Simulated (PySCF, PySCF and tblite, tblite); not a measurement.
# C₈H₁₂O: conformers and averaged spectra

Which conformers does C₈H₁₂O (`COC1=C[C@H]2CC[C@@H]1C2`) populate, and what do their averaged NMR parameters look like?

Computed with tblite 0.8.0 (tight binding) and PySCF 2.14.0 (DFT, with response routines of our own); each step states its level. Atoms count from 0 throughout.

### Step 1. The molecule as given

21 atoms, charge 0, multiplicity 1; geometry from: MMFF94s geometry.

Bonds of the start (Å): C0–H10 1.08, C0–H11 1.09, C0–H9 1.10, C0–O1 1.43, C2–C3 1.35, C2–C7 1.51, C3–C4 1.52, C3–H12 1.08, C4–C5 1.55, C4–C8 1.54, C4–H13 1.08, C5–C6 1.55, C5–H14 1.10, C5–H15 1.10, C6–C7 1.55, C6–H16 1.09, C6–H17 1.10, C7–C8 1.53, C7–H18 1.09, C8–H19 1.10, C8–H20 1.10, O1–C2 1.35.

### Step 2. GFN2-xTB relaxation, conformer 1

Job settings and geometry (Å):

```
{"job": {"xc": "GFN2-xTB", "basis": "xTB", "kind": "relax"}, "charge": 0, "multiplicity": 1}
C      3.046600     0.406700    -0.686700
O      1.978400    -0.511800    -0.929400
C      0.825000    -0.244100    -0.282300
C      0.445900     0.768200     0.523500
C     -1.004300     0.508500     0.891100
C     -1.854400     0.767100    -0.383300
C     -1.413600    -0.382800    -1.329800
C     -0.369300    -1.145600    -0.474300
C     -0.983200    -1.026300     0.920800
H      2.765300     1.407400    -1.041200
H      3.911300     0.070200    -1.248800
H      3.302400     0.435600     0.377400
H      1.027600     1.605000     0.869400
H     -1.341500     0.995400     1.794900
H     -1.662700     1.759200    -0.823200
H     -2.922400     0.688600    -0.147600
H     -0.996600    -0.002400    -2.261700
H     -2.275900    -1.028300    -1.560700
H     -0.147500    -2.163300    -0.795500
H     -0.348100    -1.433200     1.720700
H     -1.992100    -1.457100     1.000100
```

The run is started by

```
$ OMP_NUM_THREADS=1 python ens_run.py task.json out
```

One launch serves the whole session.

The program printed:

```text
step      E/eV     max force
  0    -742.91891    0.867
  1    -742.94561    0.718
  2    -742.95702    0.211
  3    -742.96401    0.153
  4    -742.96934    0.118
  5    -742.97196    0.108
  6    -742.97487    0.099
  7    -742.97678    0.092
  8    -742.97804    0.072
  9    -742.97866    0.047
 10    -742.97906    0.040
 11    -742.97906    0.040
 12    -742.97924    0.035
 13    -742.97972    0.047
 14    -742.97994    0.047
 15    -742.98034    0.060
 16    -742.98075    0.052
 17    -742.98106    0.039
 18    -742.98133    0.031
 19    -742.98152    0.032
 20    -742.98171    0.030
 21    -742.98191    0.027
 22    -742.98207    0.029
 23    -742.98218    0.024
 24    -742.98226    0.019
 25    -742.98232    0.019
 26    -742.98239    0.022
 27    -742.98247    0.028
 28    -742.98255    0.028
 29    -742.98266    0.024
 30    -742.98279    0.031
 31    -742.98293    0.030
 32    -742.98310    0.030
 33    -742.98328    0.038
 34    -742.98349    0.039
 35    -742.98370    0.037
 36    -742.98388    0.035
 37    -742.98404    0.030
 38    -742.98419    0.035
 39    -742.98433    0.029
 40    -742.98444    0.024
 41    -742.98453    0.026
 42    -742.98461    0.024
 43    -742.98469    0.021
 44    -742.98476    0.018
 45    -742.98482    0.020
 46    -742.98487    0.021
 47    -742.98490    0.012
 48    -742.98491    0.008
 49    -742.98492    0.008
 50    -742.98493    0.011
 51    -742.98495    0.012
 52    -742.98497    0.009
 53    -742.98498    0.007
 54    -742.98499    0.008
 55    -742.98499    0.008
 56    -742.98500    0.009
 57    -742.98502    0.009
 58    -742.98502    0.005
 59    -742.98503    0.004
 60    -742.98503    0.005
 61    -742.98504    0.006
 62    -742.98504    0.006
 63    -742.98504    0.005
 64    -742.98505    0.005
 65    -742.98505    0.005
 66    -742.98506    0.006
 67    -742.98506    0.005
 68    -742.98507    0.004
 69    -742.98507    0.005
 70    -742.98508    0.004
 71    -742.98508    0.003
```

Relaxing gained 0.066 eV and moved the atoms by 0.07 Å on average (rms).

GFN2-xTB relaxation, conformer 2:

Job settings and geometry (Å):

```
{"job": {"xc": "GFN2-xTB", "basis": "xTB", "kind": "relax"}, "charge": 0, "multiplicity": 1}
C      2.913200     0.190300     0.171600
O      2.061000    -0.679900     0.901900
C      0.749000    -0.631600     0.609600
C     -0.236200    -1.234900     1.282200
C     -1.538300    -0.862900     0.635100
C     -1.803400     0.630800     0.915900
C     -0.666000     1.343800     0.120000
C      0.105000     0.165700    -0.509800
C     -1.054400    -0.799000    -0.826400
H      2.932900    -0.098600    -0.878000
H      3.915500     0.108200     0.573600
H      2.578600     1.230900     0.282000
H     -0.121500    -1.851400     2.181700
H     -2.364300    -1.541200     0.815000
H     -1.757700     0.878100     1.988800
H     -2.779300     0.942400     0.546200
H     -0.033700     1.956100     0.779300
H     -1.101300     1.983400    -0.646400
H      0.723100     0.409300    -1.366300
H     -0.724400    -1.763200    -1.217400
H     -1.806700    -0.359300    -1.503400
```

The program printed:

```text
step      E/eV     max force
  0    -742.78903    1.038
  1    -742.83150    0.316
  2    -742.84000    0.193
  3    -742.84725    0.172
  4    -742.85197    0.194
  5    -742.85628    0.146
  6    -742.85874    0.094
  7    -742.86066    0.098
  8    -742.86219    0.113
  9    -742.86304    0.067
 10    -742.86358    0.052
 11    -742.86415    0.056
 12    -742.86489    0.075
 13    -742.86570    0.072
 14    -742.86641    0.054
 15    -742.86701    0.049
 16    -742.86752    0.053
 17    -742.86794    0.051
 18    -742.86821    0.030
 19    -742.86821    0.030
 20    -742.86831    0.022
 21    -742.86849    0.022
 22    -742.86853    0.023
 23    -742.86865    0.024
 24    -742.86873    0.025
 25    -742.86882    0.022
 26    -742.86891    0.023
 27    -742.86901    0.024
 28    -742.86911    0.029
 29    -742.86924    0.031
 30    -742.86940    0.033
 31    -742.86959    0.036
 32    -742.86982    0.039
 33    -742.87009    0.041
 34    -742.87043    0.042
 35    -742.87081    0.041
 36    -742.87125    0.053
 37    -742.87178    0.060
 38    -742.87235    0.051
 39    -742.87281    0.043
 40    -742.87314    0.036
 41    -742.87338    0.032
 42    -742.87360    0.033
 43    -742.87376    0.025
 44    -742.87385    0.035
 45    -742.87392    0.024
 46    -742.87398    0.018
 47    -742.87407    0.016
 48    -742.87412    0.019
 49    -742.87419    0.022
 50    -742.87425    0.019
 51    -742.87430    0.015
 52    -742.87434    0.013
 53    -742.87436    0.014
 54    -742.87438    0.014
 55    -742.87441    0.010
 56    -742.87442    0.010
 57    -742.87443    0.009
 58    -742.87444    0.007
 59    -742.87445    0.007
 60    -742.87447    0.009
 61    -742.87448    0.011
 62    -742.87450    0.010
 63    -742.87453    0.013
 64    -742.87457    0.016
 65    -742.87460    0.014
 66    -742.87463    0.014
 67    -742.87467    0.014
 68    -742.87471    0.015
 69    -742.87475    0.014
 70    -742.87478    0.011
 71    -742.87480    0.007
 72    -742.87481    0.009
 73    -742.87482    0.007
 74    -742.87483    0.006
 75    -742.87483    0.005
 76    -742.87484    0.006
 77    -742.87484    0.006
 78    -742.87485    0.005
 79    -742.87486    0.005
 80    -742.87486    0.005
 81    -742.87486    0.005
 82    -742.87487    0.005
 83    -742.87487    0.003
```

Gain 0.086 eV; displacement 0.12 Å root mean square.

### Step 3. Shieldings, conformer 1: WP04/6-31G*

Job settings and geometry (Å):

```
{"job": {"xc": "WP04", "basis": "6-31G*", "kind": "nmr", "pop": true}, "charge": 0, "multiplicity": 1}
C      2.999487     0.426010    -0.735167
O      1.973826    -0.524886    -0.896044
C      0.821758    -0.262340    -0.237755
C      0.451107     0.731906     0.569537
C     -0.999881     0.488981     0.911304
C     -1.805803     0.768782    -0.378530
C     -1.360862    -0.373677    -1.311874
C     -0.370487    -1.171536    -0.433053
C     -1.033285    -1.043246     0.940874
H      2.684498     1.409582    -1.098449
H      3.844053     0.070881    -1.322701
H      3.292528     0.513720     0.315882
H      1.003630     1.598026     0.880115
H     -1.367660     1.012723     1.790708
H     -1.575659     1.752490    -0.785315
H     -2.876073     0.723741    -0.177414
H     -0.881713    -0.010129    -2.219662
H     -2.201929    -1.004333    -1.598140
H     -0.135606    -2.166446    -0.800774
H     -0.431331    -1.465429     1.743867
H     -2.039519    -1.457877     0.976039
```

The program printed:

```text
coarse grid: 17216 points
cycle   1  E = -396.6038741260  dE =  1.253e+00  |g| = 8.948e-01  |ddm| = 4.353e+00
cycle   2  E = -396.4325814671  dE =  1.713e-01  |g| = 1.276e+00  |ddm| = 2.317e+00
cycle   3  E = -396.7866864349  dE = -3.541e-01  |g| = 1.701e-01  |ddm| = 1.517e+00
cycle   4  E = -396.7912966504  dE = -4.610e-03  |g| = 8.565e-02  |ddm| = 2.185e-01
cycle   5  E = -396.7928677399  dE = -1.571e-03  |g| = 2.605e-02  |ddm| = 1.037e-01
cycle   6  E = -396.7930278292  dE = -1.601e-04  |g| = 9.321e-03  |ddm| = 3.453e-02
cycle   7  E = -396.7930486991  dE = -2.087e-05  |g| = 1.884e-03  |ddm| = 1.055e-02
cycle   8  E = -396.7930495371  dE = -8.381e-07  |g| = 2.880e-04  |ddm| = 2.080e-03
final grid: 165336 points
cycle   9  E = -396.6931972766  dE = -7.100e-05  |g| = 1.190e-02  |ddm| = 4.874e-02
cycle  10  E = -396.6931588094  dE =  3.847e-05  |g| = 1.784e-02  |ddm| = 2.970e-02
cycle  11  E = -396.6932319780  dE = -7.317e-05  |g| = 2.795e-03  |ddm| = 1.828e-02
cycle  12  E = -396.6932336952  dE = -1.717e-06  |g| = 6.480e-04  |ddm| = 3.282e-03
cycle  13  E = -396.6932337839  dE = -8.872e-08  |g| = 2.493e-04  |ddm| = 8.282e-04
cycle  14  E = -396.6932337986  dE = -1.471e-08  |g| = 5.521e-05  |ddm| = 2.599e-04
cycle  15  E = -396.6932337992  dE = -5.775e-10  |g| = 2.148e-05  |ddm| = 6.694e-05
converged SCF energy = -396.6932337992

GIAO shielding tensors (ppm)
atom      isotropic    diamagn.    paramagn.     s11        s22        s33       span
  0 C      131.777     245.731    -113.954    104.503    112.374    178.453     73.950
  1 O      233.693     394.438    -160.745    141.906    261.162    298.010    156.104
  2 C       30.259     253.344    -223.085    -51.475     41.218    101.036    152.511
  3 C       92.232     261.173    -168.941     30.138     82.833    163.725    133.587
  4 C      142.166     247.735    -105.569    135.417    142.282    148.799     13.382
  5 C      154.467     248.295     -93.828    142.839    151.085    169.478     26.639
  6 C      156.919     248.453     -91.534    145.608    154.220    170.930     25.322
  7 C      139.262     249.311    -110.048    129.739    140.461    147.586     17.847
  8 C      138.199     251.710    -113.511    120.381    139.163    155.052     34.671
  9 H       29.352      29.969      -0.617     26.153     27.494     34.409      8.256
 10 H       28.980      28.302       0.679     25.166     27.199     34.577      9.411
 11 H       29.218      29.350      -0.132     26.063     27.122     34.470      8.407
 12 H       28.411      33.813      -5.402     25.861     28.910     30.461      4.599
 13 H       30.093      30.648      -0.556     26.417     27.755     36.106      9.690
 14 H       31.280      31.315      -0.035     27.658     28.490     37.691     10.033
 15 H       30.865      30.435       0.430     26.644     28.361     37.591     10.947
 16 H       31.218      31.383      -0.165     27.191     28.915     37.547     10.356
 17 H       30.920      30.508       0.412     26.795     28.474     37.490     10.696
 18 H       30.159      31.195      -1.036     26.906     28.317     35.255      8.350
 19 H       31.002      31.642      -0.640     27.878     28.211     36.918      9.040
 20 H       31.419      31.605      -0.185     27.336     28.393     38.530     11.194
```

Wall time 34 s (1 thread of Arm Neoverse V1, shared host); peak memory 0.75 GiB.

Key values: HOMO -6.90 eV, LUMO -0.57 eV; dipole 0.96 D.

Orbitals, density, ELF and potential are computed afterwards from the orbital file.

Frontier orbitals at WP04/6-31G*, with the share of their density that lies nearest to each atom:

| orbital | energy (eV) | lies on |
| --- | --- | --- |
| HOMO | -6.90 | C3 38 %; C2 22 %; O1 18 % |
| LUMO | -0.57 | C2 37 %; C3 29 %; O1 8 % |

ELF in a plane through or near 7 of the atoms.

Ten even steps from '0' (0.00) to '9' (1.00):
```
0000000000000000000000000000
0000000000000000000000000000
0000000000000000000000000000
0000000000000001774000000000
0000000000463006999500000000
0000000000797317999400000000
0000036600598676895000000000
0000069940161191752000000000
0000059970053184251000000000
0000136452166701210000000000
0002798256632521000000000000
0007999665665768731000000000
0006999258831369857600000000
0001895038820136579950000000
0000010003300000169950000000
0000000000000000037710000000
0000000000000000000000000000
0000000000000000000000000000
0000000000000000000000000000
0000000000000000000000000000
```
The map spans 13.1 Å across and 9.5 Å up, centred on the molecule. Atoms in the plane (x, y in Å): C0 (-3.1, -0.1), O1 (-2.0, -0.8), C2 (-0.8, -0.2), C3 (-0.4, 1.1), C4 (1.1, 1.1), H10 (-3.9, -0.8), H13 (1.5, 2.2).

log10 of the density (e/Å³) in the same plane.

Values, 10 rows by 14 columns:
```
-4.0 -4.0 -4.0 -4.0 -4.0 -4.0 -4.0 -4.0 -4.0 -4.0 -4.0 -4.0 -4.0 -4.0
-4.0 -4.0 -4.0 -4.0 -4.0 -3.6 -3.3 -3.2 -2.6 -2.9 -4.0 -4.0 -4.0 -4.0
-4.0 -4.0 -4.0 -3.4 -2.9 -1.9 -1.5 -1.6 -0.7 -1.3 -3.0 -4.0 -4.0 -4.0
-4.0 -4.0 -2.8 -1.6 -1.6 -1.0  0.0 -0.2  0.3 -0.8 -2.5 -3.7 -4.0 -4.0
-4.0 -3.6 -2.0 -0.3 -0.5 -1.0  0.4  0.1  0.5 -0.8 -1.9 -3.0 -4.0 -4.0
-4.0 -2.7 -1.2  0.2  0.2  0.1  0.8 -0.4 -0.5 -1.1 -1.9 -3.0 -4.0 -4.0
-4.0 -2.8 -1.2 -0.4 -0.2  0.5 -0.7 -0.1  0.1 -0.6 -1.9 -3.4 -4.0 -4.0
-4.0 -3.9 -2.8 -2.4 -1.8 -1.5 -2.1 -1.4 -1.1 -0.8 -2.0 -3.5 -4.0 -4.0
-4.0 -4.0 -4.0 -4.0 -4.0 -4.0 -3.6 -2.9 -2.7 -2.6 -3.2 -4.0 -4.0 -4.0
-4.0 -4.0 -4.0 -4.0 -4.0 -4.0 -4.0 -4.0 -4.0 -4.0 -4.0 -4.0 -4.0 -4.0
```
The map spans 13.1 Å across and 9.5 Å up, centred on the molecule. Atoms in the plane (x, y in Å): C0 (-3.1, -0.1), O1 (-2.0, -0.8), C2 (-0.8, -0.2), C3 (-0.4, 1.1), C4 (1.1, 1.1), H10 (-3.9, -0.8), H13 (1.5, 2.2).

On the surface of density 0.002 e/bohr³ the electrostatic potential runs from -1.27 V near O1 to 0.76 V near H10.

### Step 4. Single-point energy, conformer 1: PBE0/def2-SVP

Changed since step 3:

```diff
@@ -1,2 +1,2 @@
-{"job": {"xc": "WP04", "basis": "6-31G*", "kind": "nmr", "pop": true}, "charge": 0, "multiplicity": 1}
+{"job": {"xc": "PBE0", "basis": "def2-SVP", "kind": "sp"}, "charge": 0, "multiplicity": 1}
 C      2.999487     0.426010    -0.735167
```

The program printed:

```text
coarse grid: 17216 points
cycle   1  E = -386.3981125998  dE =  1.415e+00  |g| = 5.305e-01  |ddm| = 4.916e+00
cycle   2  E = -386.3733964596  dE =  2.472e-02  |g| = 6.522e-01  |ddm| = 1.320e+00
cycle   3  E = -386.4631824729  dE = -8.979e-02  |g| = 6.192e-02  |ddm| = 7.496e-01
cycle   4  E = -386.4636883282  dE = -5.059e-04  |g| = 3.390e-02  |ddm| = 8.333e-02
cycle   5  E = -386.4639235160  dE = -2.352e-04  |g| = 1.036e-02  |ddm| = 4.938e-02
cycle   6  E = -386.4639440736  dE = -2.056e-05  |g| = 4.187e-03  |ddm| = 1.786e-02
cycle   7  E = -386.4639484805  dE = -4.407e-06  |g| = 6.645e-04  |ddm| = 5.916e-03
final grid: 165336 points
cycle   8  E = -386.5284849204  dE = -4.566e-05  |g| = 1.235e-02  |ddm| = 6.324e-02
cycle   9  E = -386.5284466520  dE =  3.827e-05  |g| = 1.849e-02  |ddm| = 3.311e-02
cycle  10  E = -386.5285189830  dE = -7.233e-05  |g| = 1.846e-03  |ddm| = 2.147e-02
cycle  11  E = -386.5285197773  dE = -7.943e-07  |g| = 4.166e-04  |ddm| = 2.581e-03
cycle  12  E = -386.5285198129  dE = -3.557e-08  |g| = 1.588e-04  |ddm| = 6.722e-04
cycle  13  E = -386.5285198188  dE = -5.895e-09  |g| = 3.433e-05  |ddm| = 2.033e-04
cycle  14  E = -386.5285198190  dE = -2.477e-10  |g| = 9.850e-06  |ddm| = 6.121e-05
converged SCF energy = -386.5285198190
```

Run time: 15 s. Hardware: 1 thread of Arm Neoverse V1, shared host; peak memory 0.65 GiB.

Key values: HOMO -6.02 eV, LUMO 1.31 eV; dipole 0.89 D.

### Step 5. Shieldings, conformer 2: WP04/6-31G*

Job settings and geometry (Å):

```
{"job": {"xc": "WP04", "basis": "6-31G*", "kind": "nmr", "pop": false}, "charge": 0, "multiplicity": 1}
C      2.942126     0.143899     0.131624
O      2.045903    -0.501612     1.003952
C      0.738504    -0.554257     0.640958
C     -0.225463    -1.206261     1.293589
C     -1.524887    -0.883945     0.600615
C     -1.832970     0.597958     0.918077
C     -0.713127     1.346158     0.170558
C      0.083158     0.200144    -0.498928
C     -1.047136    -0.770850    -0.850351
H      2.978009    -0.345837    -0.847332
H      3.920975     0.068885     0.603189
H      2.688249     1.200632    -0.001550
H     -0.133814    -1.781358     2.193507
H     -2.347816    -1.564707     0.803525
H     -1.813752     0.785454     1.990211
H     -2.816523     0.873896     0.538180
H     -0.085513     1.930104     0.843028
H     -1.118276     2.016324    -0.587741
H      0.727126     0.521175    -1.314071
H     -0.685573    -1.716237    -1.251798
H     -1.788121    -0.342622    -1.524176
```

The program printed:

```text
coarse grid: 17216 points
cycle   1  E = -396.5922144910  dE =  1.253e+00  |g| = 9.090e-01  |ddm| = 4.349e+00
cycle   2  E = -396.4121042407  dE =  1.801e-01  |g| = 1.300e+00  |ddm| = 2.308e+00
cycle   3  E = -396.7821607702  dE = -3.701e-01  |g| = 1.451e-01  |ddm| = 1.497e+00
cycle   4  E = -396.7856077371  dE = -3.447e-03  |g| = 6.723e-02  |ddm| = 1.657e-01
cycle   5  E = -396.7865031784  dE = -8.954e-04  |g| = 2.082e-02  |ddm| = 8.138e-02
cycle   6  E = -396.7865826928  dE = -7.951e-05  |g| = 1.083e-02  |ddm| = 3.061e-02
cycle   7  E = -396.7866125437  dE = -2.985e-05  |g| = 2.154e-03  |ddm| = 1.215e-02
cycle   8  E = -396.7866137001  dE = -1.156e-06  |g| = 2.413e-04  |ddm| = 2.308e-03
final grid: 165336 points
cycle   9  E = -396.6869276414  dE = -7.772e-05  |g| = 1.196e-02  |ddm| = 5.028e-02
cycle  10  E = -396.6868874797  dE =  4.016e-05  |g| = 1.816e-02  |ddm| = 2.953e-02
cycle  11  E = -396.6869625429  dE = -7.506e-05  |g| = 2.681e-03  |ddm| = 1.810e-02
cycle  12  E = -396.6869640926  dE = -1.550e-06  |g| = 6.422e-04  |ddm| = 3.017e-03
cycle  13  E = -396.6869641759  dE = -8.332e-08  |g| = 2.835e-04  |ddm| = 8.824e-04
cycle  14  E = -396.6869641958  dE = -1.985e-08  |g| = 5.699e-05  |ddm| = 3.072e-04
cycle  15  E = -396.6869641964  dE = -5.896e-10  |g| = 2.361e-05  |ddm| = 6.785e-05
converged SCF energy = -396.6869641964

GIAO shielding tensors (ppm)
atom      isotropic    diamagn.    paramagn.     s11        s22        s33       span
  0 C      131.433     245.868    -114.435    108.566    110.185    175.547     66.980
  1 O      243.882     391.579    -147.697    154.834    283.207    293.603    138.769
  2 C       32.825     253.546    -220.721    -49.084     47.296    100.263    149.347
  3 C       87.583     259.133    -171.549     21.221     82.630    158.899    137.678
  4 C      142.427     248.906    -106.479    134.812    143.423    149.047     14.235
  5 C      155.880     247.991     -92.111    144.907    152.279    170.454     25.547
  6 C      156.535     249.402     -92.867    144.324    153.923    171.357     27.033
  7 C      142.862     250.567    -107.705    134.882    141.545    152.158     17.276
  8 C      137.635     251.938    -114.303    119.208    138.991    154.705     35.498
  9 H       29.025      29.869      -0.844     25.848     27.137     34.090      8.242
 10 H       29.036      28.249       0.787     25.319     27.301     34.489      9.170
 11 H       29.062      30.557      -1.495     25.157     28.223     33.805      8.648
 12 H       28.237      31.286      -3.049     26.134     28.005     30.573      4.439
 13 H       30.080      29.914       0.165     26.342     27.620     36.278      9.936
 14 H       31.301      30.624       0.678     27.543     28.337     38.024     10.481
 15 H       30.892      30.365       0.527     26.719     28.386     37.571     10.852
 16 H       31.209      32.163      -0.954     26.725     29.409     37.493     10.768
 17 H       30.883      31.701      -0.818     26.713     28.644     37.293     10.580
 18 H       29.904      33.748      -3.844     26.351     28.668     34.694      8.343
 19 H       31.020      31.975      -0.955     27.671     28.409     36.979      9.308
 20 H       31.402      32.367      -0.965     27.441     28.274     38.492     11.050
```

It took 23 s on 1 thread of Arm Neoverse V1, shared host; peak memory 0.72 GiB.

In short: HOMO -6.72 eV, LUMO -0.68 eV; dipole 1.68 D.

### Step 6. Single-point energy, conformer 2: PBE0/def2-SVP

Changed since step 5:

```diff
@@ -1,2 +1,2 @@
-{"job": {"xc": "WP04", "basis": "6-31G*", "kind": "nmr", "pop": false}, "charge": 0, "multiplicity": 1}
+{"job": {"xc": "PBE0", "basis": "def2-SVP", "kind": "sp"}, "charge": 0, "multiplicity": 1}
 C      2.942126     0.143899     0.131624
```

The program printed:

```text
coarse grid: 17216 points
cycle   1  E = -386.3859245660  dE =  1.415e+00  |g| = 5.526e-01  |ddm| = 4.930e+00
cycle   2  E = -386.3521936314  dE =  3.373e-02  |g| = 6.975e-01  |ddm| = 1.429e+00
cycle   3  E = -386.4557443974  dE = -1.036e-01  |g| = 6.637e-02  |ddm| = 8.274e-01
cycle   4  E = -386.4564218594  dE = -6.775e-04  |g| = 3.586e-02  |ddm| = 1.096e-01
cycle   5  E = -386.4567246698  dE = -3.028e-04  |g| = 8.902e-03  |ddm| = 5.819e-02
cycle   6  E = -386.4567395396  dE = -1.487e-05  |g| = 4.261e-03  |ddm| = 1.573e-02
cycle   7  E = -386.4567436808  dE = -4.141e-06  |g| = 7.268e-04  |ddm| = 5.325e-03
final grid: 165336 points
cycle   8  E = -386.5216516003  dE = -5.107e-05  |g| = 1.304e-02  |ddm| = 7.227e-02
cycle   9  E = -386.5216043723  dE =  4.723e-05  |g| = 2.007e-02  |ddm| = 3.564e-02
cycle  10  E = -386.5216890125  dE = -8.464e-05  |g| = 1.845e-03  |ddm| = 2.352e-02
cycle  11  E = -386.5216898091  dE = -7.967e-07  |g| = 4.335e-04  |ddm| = 2.530e-03
cycle  12  E = -386.5216898480  dE = -3.883e-08  |g| = 1.756e-04  |ddm| = 7.912e-04
cycle  13  E = -386.5216898553  dE = -7.373e-09  |g| = 3.788e-05  |ddm| = 2.337e-04
cycle  14  E = -386.5216898556  dE = -2.926e-10  |g| = 1.152e-05  |ddm| = 6.447e-05
converged SCF energy = -386.5216898556
```

Wall time 15 s (1 thread of Arm Neoverse V1, shared host); peak memory 0.65 GiB.

Key values: HOMO -5.80 eV, LUMO 1.15 eV; dipole 1.75 D.

(Part 1 of 2 ends here.)
